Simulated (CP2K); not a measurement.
**GFN2-xTB run of C2H6AlN (SMILES C=[CH][AlH][NH2])**

What is the energy change on altering one bond length of C2H6AlN at GFN2-xTB? 

The calculation is run with CP2K 2026.2.

1 further run of the same task is left out (set aside as unsound or not needed).

**1. The structure to begin with**

C2H6AlN has 10 atoms, charge 0, and is taken as a singlet. As SMILES, `C=[CH][AlH][NH2]`. The shape comes from GFN2-xTB, which is rough for such elements, and wasn't checked as a minimum. This is one conformer, not always the lowest.

Bond lengths: C1–C2 1.333 Å, C2–Al3 1.988 Å, Al3–N4 1.779 Å, C1–H5 1.084 Å, C1–H6 1.082 Å, C2–H7 1.093 Å, Al3–H8 1.542 Å, N4–H9 1.014 Å, N4–H10 1.013 Å. Some angles: C1–C2–Al3 123.1°, C2–Al3–N4 126.2°, C1–C2–H7 116.7°, Al3–C2–H7 120.3°, C2–C1–H5 123.7°, C2–C1–H6 121.1°, C2–Al3–H8 116.4°, N4–Al3–H8 117.4°, Al3–N4–H9 126.0°, Al3–N4–H10 127.1°.

**2. Energy and gradient at GFN2-xTB**

Input file molecule.xyz:

```xyz
10

C     -1.141550     0.857450    -1.240460
C     -0.855130    -0.409180    -0.940460
Al     0.429330    -0.921980     0.487450
N      1.382620     0.193480     1.493380
H     -1.840150     1.147860    -2.016130
H     -0.677650     1.676350    -0.706810
H     -1.364410    -1.179330    -1.526220
H      0.610520    -2.432230     0.737710
H      1.195840     0.430570     2.461340
H      2.260560     0.637010     1.250200
```

Input file gas.inp:

```
&GLOBAL
  PROJECT gas
  RUN_TYPE ENERGY_FORCE
  PRINT_LEVEL MEDIUM
&END GLOBAL
&FORCE_EVAL
  METHOD QUICKSTEP
  &DFT
    &QS
      METHOD XTB
      EPS_DEFAULT 1.0E-10
      &XTB
        GFN_TYPE TBLITE
        &TBLITE
          METHOD GFN2
        &END TBLITE
        CHECK_ATOMIC_CHARGES F
      &END XTB
    &END QS
    &POISSON
      PERIODIC NONE
      POISSON_SOLVER ANALYTIC
    &END POISSON
    # self-consistent field
    &SCF
      SCF_GUESS ATOMIC
      EPS_SCF 1.0E-07
      MAX_SCF 150
      ADDED_MOS 8
      &DIAGONALIZATION
        ALGORITHM STANDARD
      &END DIAGONALIZATION
      &MIXING
        METHOD DIRECT_P_MIXING
        ALPHA 0.4
      &END MIXING
      &SMEAR ON
        METHOD FERMI_DIRAC
        ELECTRONIC_TEMPERATURE [K] 300
      &END SMEAR
    &END SCF
    &PRINT
      &MOMENTS
        PERIODIC F
        REFERENCE COM
        MAX_MOMENT 1
      &END MOMENTS
      &MO ON
        ENERGIES T
        OCCUPATION_NUMBERS T
        NDIGITS 6
        &EACH
          QS_SCF 0
        &END EACH
        ADD_LAST NUMERIC
      &END MO
      &HIRSHFELD OFF
      &END HIRSHFELD
    &END PRINT
  &END DFT
  # atoms, cell and kinds
  &SUBSYS
    &CELL
      ABC 12.1 12.1 12.5
      PERIODIC NONE
    &END CELL
    &TOPOLOGY
      COORD_FILE_NAME molecule.xyz
      COORD_FILE_FORMAT XYZ
      &CENTER_COORDINATES
      &END CENTER_COORDINATES
    &END TOPOLOGY
  &END SUBSYS
  # extra output
  &PRINT
    &FORCES ON
    &END FORCES
  &END PRINT
&END FORCE_EVAL
```

Started as:

```bash
$ OMP_NUM_THREADS=1 cp2k.psmp gas.inp > gas.out
```

Log, cut to the lines that bear on the results:

```text
CP2K| version string:                                       CP2K version 2026.2
[...]
 GLOBAL| Method name                                                        CP2K
[...]
 GLOBAL| Run type                                                   ENERGY_FORCE
[...]
                             - Atoms:                                         10
[...]
                             - Spherical basis functions:                     27
[...]
 Number of electrons:                                                         22
[...]
  *** SCF run converged in    17 steps ***
[...]
  Fermi energy:                                                -0.25834970163928
[...]
 TB_DIPOLE| Moment [Debye]          0.42334311       1.11727535       0.42127766
 TB_DIPOLE| Derivative [a.u.]       0.00000000       0.00000000       0.00000000
[...]
 ENERGY| Total FORCE_EVAL ( QS ) energy [hartree]            -11.291964100542284
 FORCES| Atomic forces [hartree/bohr]
 FORCES|   Atom     x               y               z               |f|
 FORCES|      1 -2.37230721E-05 -1.56748082E-05  8.02903936E-05   8.51764701E-05
 FORCES|      2  1.55413598E-04 -4.88127357E-05 -9.43358697E-05   1.88242731E-04
 FORCES|      3  1.21294574E-05 -3.00681407E-05  5.41606402E-05   6.31236229E-05
 FORCES|      4 -2.06381722E-04  9.48991525E-05  4.39874412E-04   4.95064402E-04
 FORCES|      5 -4.75990115E-05  5.95612967E-05 -1.71244457E-04   1.87451002E-04
 FORCES|      6  3.39176452E-05  6.01895236E-05  7.26645553E-05   1.00266261E-04
 FORCES|      7 -8.91245090E-05 -4.28955511E-05  2.25257967E-05   1.01442683E-04
 FORCES|      8 -2.15054722E-05 -6.21426731E-06  1.70368422E-05   2.81310584E-05
 FORCES|      9  1.62118969E-04 -1.76895248E-04 -2.71196287E-04   3.62107601E-04
 FORCES|     10  2.47541172E-05  1.05910779E-04 -1.49776026E-04   1.85101911E-04
 FORCES| Sum     7.06018902E-17  1.24913643E-16  1.82959117E-16
 FORCES| Total atomic force                                       2.32512545E-16
[...]
```

It took 0.42 s on 1 thread of Arm Neoverse N1, shared host; peak memory 0.14 GiB.

**3. The distorted shape at the same level**

Input file molecule.xyz:

```xyz
10

C     -1.104196     0.810034    -1.434042
C     -0.817776    -0.456596    -1.134042
Al     0.466684    -0.969396     0.293868
N      1.419974     0.146064     1.299798
H     -1.802796     1.100444    -2.209712
H     -0.640296     1.628934    -0.900392
H     -1.327056    -1.226746    -1.719802
H      0.647874    -2.479646     0.544128
H      1.195840     0.430570     2.461340
H      2.297914     0.589594     1.056618
```

Input file job.inp:

```
&GLOBAL
  PROJECT_NAME job
  RUN_TYPE ENERGY_FORCE
  PRINT_LEVEL MEDIUM
&END

&FORCE_EVAL
  METHOD Quickstep
  &DFT
    CHARGE 0
    MULTIPLICITY 1
    &QS
      METHOD XTB
      EPS_DEFAULT 1.0E-10
      &XTB
        GFN_TYPE TBLITE
        &TBLITE
          METHOD GFN2
        &END
        CHECK_ATOMIC_CHARGES F
      &END
    &END
    &POISSON
      PERIODIC NONE
      POISSON_SOLVER ANALYTIC
    &END
    &SCF
      SCF_GUESS ATOMIC
      EPS_SCF 1.0E-07
      MAX_SCF 150
      ADDED_MOS 8
      &DIAGONALIZATION
        ALGORITHM STANDARD
      &END
      &MIXING
        METHOD DIRECT_P_MIXING
        ALPHA 0.4
      &END
      &SMEAR ON
        METHOD FERMI_DIRAC
        ELECTRONIC_TEMPERATURE [K] 300
      &END
    &END
    &PRINT
      &MOMENTS
        PERIODIC F
        REFERENCE COM
        MAX_MOMENT 1
      &END
      &MO ON
        ENERGIES T
        OCCUPATION_NUMBERS T
        NDIGITS 6
        &EACH
          QS_SCF 0
        &END
        ADD_LAST NUMERIC
      &END
      &HIRSHFELD OFF
      &END
    &END
  &END
  &SUBSYS
    &CELL
      ABC [angstrom] 12.1 12.1 12.7
      PERIODIC NONE
    &END
    &TOPOLOGY
      COORD_FILE_NAME molecule.xyz
      COORD_FILE_FORMAT XYZ
      &CENTER_COORDINATES
      &END
    &END
  &END
  &PRINT
    &FORCES ON
    &END
  &END
&END
```

Started as:

```bash
$ OMP_NUM_THREADS=1 cp2k.psmp -i job.inp -o job.out
```

Log, cut to the lines that bear on the results:

```text
CP2K| version string:                                       CP2K version 2026.2
[...]
 GLOBAL| Method name                                                        CP2K
[...]
 GLOBAL| Run type                                                   ENERGY_FORCE
[...]
                             - Atoms:                                         10
[...]
                             - Spherical basis functions:                     27
[...]
 Number of electrons:                                                         22
[...]
  *** SCF run converged in    17 steps ***
[...]
  Fermi energy:                                                -0.25927832530097
[...]
 TB_DIPOLE| Moment [Debye]          0.40372630       1.12451623       0.38998794
 TB_DIPOLE| Derivative [a.u.]       0.00000000       0.00000000       0.00000000
[...]
 ENERGY| Total FORCE_EVAL ( QS ) energy [hartree]            -11.272808576420344
 FORCES| Atomic forces [hartree/bohr]
 FORCES|   Atom     x               y               z               |f|
 FORCES|      1  1.10607123E-04 -5.92758321E-05  1.49729505E-04   1.95362444E-04
 FORCES|      2  3.79514906E-04 -3.24473911E-04 -8.24829278E-04   9.64187855E-04
 FORCES|      3 -2.08582381E-04  1.23299862E-03  4.10624501E-03   4.29243989E-03
 FORCES|      4 -1.53534356E-02  1.54761852E-02  6.77690157E-02   7.11890426E-02
 FORCES|      5 -1.66342843E-04  3.20551176E-05 -5.85566626E-05   1.79238262E-04
 FORCES|      6  4.51889363E-05  4.16015272E-05  2.04105581E-05   6.47249405E-05
 FORCES|      7 -2.68331306E-04 -9.57280852E-05 -1.56171960E-04   3.24892655E-04
 FORCES|      8 -1.04721135E-04 -1.31066479E-04 -8.78870104E-04   8.94738843E-04
 FORCES|      9  1.65101615E-02 -1.74492349E-02 -7.48806126E-02   7.86394772E-02
 FORCES|     10 -9.44059211E-04  1.27693874E-03  4.75363985E-03   5.01187711E-03
 FORCES| Sum     2.20093041E-17 -3.96817995E-17 -5.81132364E-17
 FORCES| Total atomic force                                       7.37306105E-17
[...]
```

Wall time 0.42 s (1 thread of Arm Neoverse N1, shared host); peak memory 0.14 GiB.

**4. Results**

At GFN2-xTB:

| quantity | value |
| --- | --- |
| first shape: total energy | -11.29196 Eh |
| first shape: dipole moment (from atomic charges alone) | 1.27 D |
| first shape: HOMO energy | -10.03 eV |
| first shape: LUMO energy | -6.13 eV |
| first shape: HOMO–LUMO gap | 3.89 eV |
| first shape: largest force on an atom | 0.025 eV/Å |
| distorted shape: total energy | -11.27281 Eh |
| distorted shape: dipole moment (from atomic charges alone) | 1.26 D |
| distorted shape: HOMO energy | -10.03 eV |
| distorted shape: LUMO energy | -6.16 eV |
| distorted shape: HOMO–LUMO gap | 3.88 eV |
| distorted shape: largest force on an atom | 4.044 eV/Å |
| energy change with the N4–H9 bond stretched from 1.014 to 1.217 Å | 0.521 eV |

With the N4–H9 bond stretched from 1.014 to 1.217 Å the energy rises by 0.52 eV (12.0 kcal/mol). The dipole (first shape) comes from point charges on the atoms alone, without atomic dipoles, so it is partial. The dipole (distorted shape) comes from point charges on the atoms alone, without atomic dipoles, so it is partial.
